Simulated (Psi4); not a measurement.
# BSiH4O2F (SMILES OB(F)O[SiH3]): CAM-B3LYP/cc-pVTZ (density fitting, sweep point 9)

What is the energy change on altering one bond length of BSiH4O2F at CAM-B3LYP/cc-pVTZ (density fitting, sweep point 9)? 

Program for the calculation: Psi4 1.11.

## 1. The structure to begin with

BSiH4O2F has 9 atoms, charge 0, and is taken as a singlet. SMILES: `OB(F)O[SiH3]`. Geometry: relaxed at PBE0-D4/def2-TZVP. This is one conformer, not always the lowest.

Bond lengths: O1–B2 1.359 Å, B2–F3 1.334 Å, B2–O4 1.348 Å, O4–Si5 1.655 Å, O1–H6 0.960 Å, Si5–H7 1.480 Å, Si5–H8 1.484 Å, Si5–H9 1.484 Å. Some angles: O1–B2–F3 120.0°, O1–B2–O4 121.1°, F3–B2–O4 118.9°, B2–O4–Si5 131.9°, B2–O1–H6 113.4°, O4–Si5–H7 106.4°, O4–Si5–H8 110.2°, O4–Si5–H9 110.2°, H7–Si5–H8 110.1°, H7–Si5–H9 110.1°.

## 2. A single-point energy at CAM-B3LYP/cc-pVTZ (density fitting, sweep point 9)

Contents of bfh4o2si.dat:

```
memory 1600 MB

molecule {
  O     -3.05020694     1.05201053     0.74455209
  B     -0.74719771     2.18660210     0.66650640
  F     -0.52402105     4.63134079     1.24325082
  O      1.33962685     0.88231313     0.01171630
  Si     1.76538215    -2.10685566    -0.80313360
  H     -4.38888892     2.17299607     1.23606986
  H      4.50113866    -2.40732211    -1.30561178
  H      0.29196269    -2.69777302    -3.11389071
  H      0.97925608    -3.80023924     1.28841527
  units bohr
  symmetry c1
}

set {
  reference rks
  puream true
  scf_type df
  dft_radial_points 99
  dft_spherical_points 590
}

energy('cam-b3lyp/cc-pVTZ')
```

Run with:

```bash
psi4 bfh4o2si.dat bfh4o2si.out -n 1
```

bfh4o2si.out (excerpt; [...] marks lines left out):

```text
[...]
  Running in c1 symmetry.
[...]
  Nuclear repulsion =  222.106224998276275
[...]
  Multiplicity = 1
[...]
  Nalpha       = 24
  Nbeta        = 24
[...]
    Number of basis functions: 210
[...]
   @DF-RKS iter   1:  -567.01635845389910   -6.68670e-01   4.44348e-03 DIIS/ADIIS
[...]
   @DF-RKS iter   8:  -567.29403526733631   -2.13844e-07   7.31751e-07 DIIS
[...]
    Orbital Energies [Eh]
    ---------------------
    Doubly Occupied:
       1A    -66.234889     2A    -24.757933     3A    -19.231057
       4A    -19.216470     5A     -6.917623     6A     -5.378308
       7A     -3.738755     8A     -3.736304     9A     -3.736273
      10A     -1.294296    11A     -1.133696    12A     -1.100005
      13A     -0.683494    14A     -0.646339    15A     -0.612304
      16A     -0.556831    17A     -0.548973    18A     -0.507624
      19A     -0.476839    20A     -0.467064    21A     -0.450849
      22A     -0.433116    23A     -0.397027    24A     -0.391135
[...]
  @DF-RKS Final Energy:  -567.29403526733631
   => Energetics <=
    Nuclear Repulsion Energy =            222.1062249982762751
    One-Electron Energy =               -1225.6870300405082617
    Two-Electron Energy =                 476.7239213294532760
    DFT Exchange-Correlation Energy =     -40.4371515545575662
    Empirical Dispersion Energy =           0.0000000000000000
    VV10 Nonlocal Energy =                  0.0000000000000000
    Total Energy =                       -567.2940352673361986
[...]
 Multipole Moments:
 ------------------------------------------------------------------------------------
     Multipole            Electronic (a.u.)      Nuclear  (a.u.)        Total (a.u.)
 ------------------------------------------------------------------------------------
 L = 1.  Multiply by 2.5417464519 to convert [e a0] to [Debye]
 Dipole X            :         -1.7650888            1.2854045           -0.4796844
 Dipole Y            :          7.3924900           -7.5942871           -0.2017972
 Dipole Z            :          2.1277254           -2.1025089            0.0252165
 Magnitude           :                                                    0.5210135
[...]
```

Run time: 35 s. Hardware: 1 thread of INTEL XEON PLATINUM 8581C at 2.10GHz (Emerald Rapids), shared host; peak memory 1.4 GiB.

## 3. The distorted shape at the same level

Contents of calc.in:

```
memory 1.6 GB

molecule {
  0 1
  O     -4.41804929     1.20223998     0.99578551
  B     -2.11504006     2.33683155     0.91773982
  F     -1.89186340     4.78157023     1.49448424
  O     -0.02821550     1.03254258     0.26294972
  Si     0.39753980    -1.95662621    -0.55190018
  H     -5.75673127     2.32322552     1.48730328
  H      4.50113866    -2.40732211    -1.30561178
  H     -1.07587966    -2.54754357    -2.86265729
  H     -0.38858627    -3.65000979     1.53964869
  units au
  symmetry c1
}

set {
  basis cc-pVTZ
  puream true
  scf_type df
  dft_radial_points 99
  dft_spherical_points 590
}

energy("cam-b3lyp")
print_variables()
```

Run with:

```bash
psi4 -i calc.in -o calc.out -n 1
```

calc.out (excerpt; [...] marks lines left out):

```text
[...]
  Running in c1 symmetry.
[...]
  Nuclear repulsion =  219.684446693999547
[...]
  Multiplicity = 1
[...]
  Nalpha       = 24
  Nbeta        = 24
[...]
    Number of basis functions: 210
[...]
   @DF-RKS iter   1:  -566.93412565884034   -7.46408e-01   4.45410e-03 DIIS/ADIIS
[...]
   @DF-RKS iter   8:  -567.21764102518921   -2.52612e-07   9.86391e-07 DIIS
[...]
    Orbital Energies [Eh]
    ---------------------
    Doubly Occupied:
       1A    -66.277813     2A    -24.764338     3A    -19.238518
       4A    -19.229775     5A     -6.927264     6A     -5.414662
       7A     -3.775043     8A     -3.774170     9A     -3.772057
      10A     -1.300593    11A     -1.142228    12A     -1.111192
      13A     -0.690142    14A     -0.653644    15A     -0.616966
      16A     -0.560685    17A     -0.556263    18A     -0.516340
      19A     -0.487463    20A     -0.466109    21A     -0.452107
      22A     -0.441948    23A     -0.404260    24A     -0.337541
[...]
  @DF-RKS Final Energy:  -567.21764102518921
   => Energetics <=
    Nuclear Repulsion Energy =            219.6844466939995471
    One-Electron Energy =               -1220.2253560118838323
    Two-Electron Energy =                 473.6646903706521243
    DFT Exchange-Correlation Energy =     -40.3414220779571053
    Empirical Dispersion Energy =           0.0000000000000000
    VV10 Nonlocal Energy =                  0.0000000000000000
    Total Energy =                       -567.2176410251892094
[...]
 Multipole Moments:
 ------------------------------------------------------------------------------------
     Multipole            Electronic (a.u.)      Nuclear  (a.u.)        Total (a.u.)
 ------------------------------------------------------------------------------------
 L = 1.  Multiply by 2.5417464519 to convert [e a0] to [Debye]
 Dipole X            :         -2.9386549            1.9493517           -0.9893032
 Dipole Y            :          7.5518912           -7.6672081           -0.1153169
 Dipole Z            :          2.3509268           -2.2244569            0.1264699
 Magnitude           :                                                    1.0039988
[...]
```

It took 33 s on 1 thread of INTEL XEON PLATINUM 8581C at 2.10GHz (Emerald Rapids), shared host; peak memory 1.4 GiB.

## 4. What came out

At CAM-B3LYP/cc-pVTZ (density fitting, sweep point 9):

| quantity | value |
| --- | --- |
| first shape: total energy | -567.29404 Eh |
| first shape: dipole moment | 1.32 D |
| first shape: HOMO energy | -10.64 eV |
| first shape: LUMO energy | 1.20 eV |
| first shape: HOMO–LUMO gap | 11.84 eV |
| distorted shape: total energy | -567.21764 Eh |
| distorted shape: dipole moment | 2.55 D |
| distorted shape: HOMO energy | -9.18 eV |
| distorted shape: LUMO energy | -0.15 eV |
| distorted shape: HOMO–LUMO gap | 9.03 eV |
| energy change with the Si5–H7 bond stretched from 1.480 to 2.221 Å | 2.079 eV |

In words: With the Si5–H7 bond stretched from 1.480 to 2.221 Å the energy rises by 2.08 eV (48 kcal/mol). The first shape isn't relaxed at this level, so the change isn't measured from a minimum.
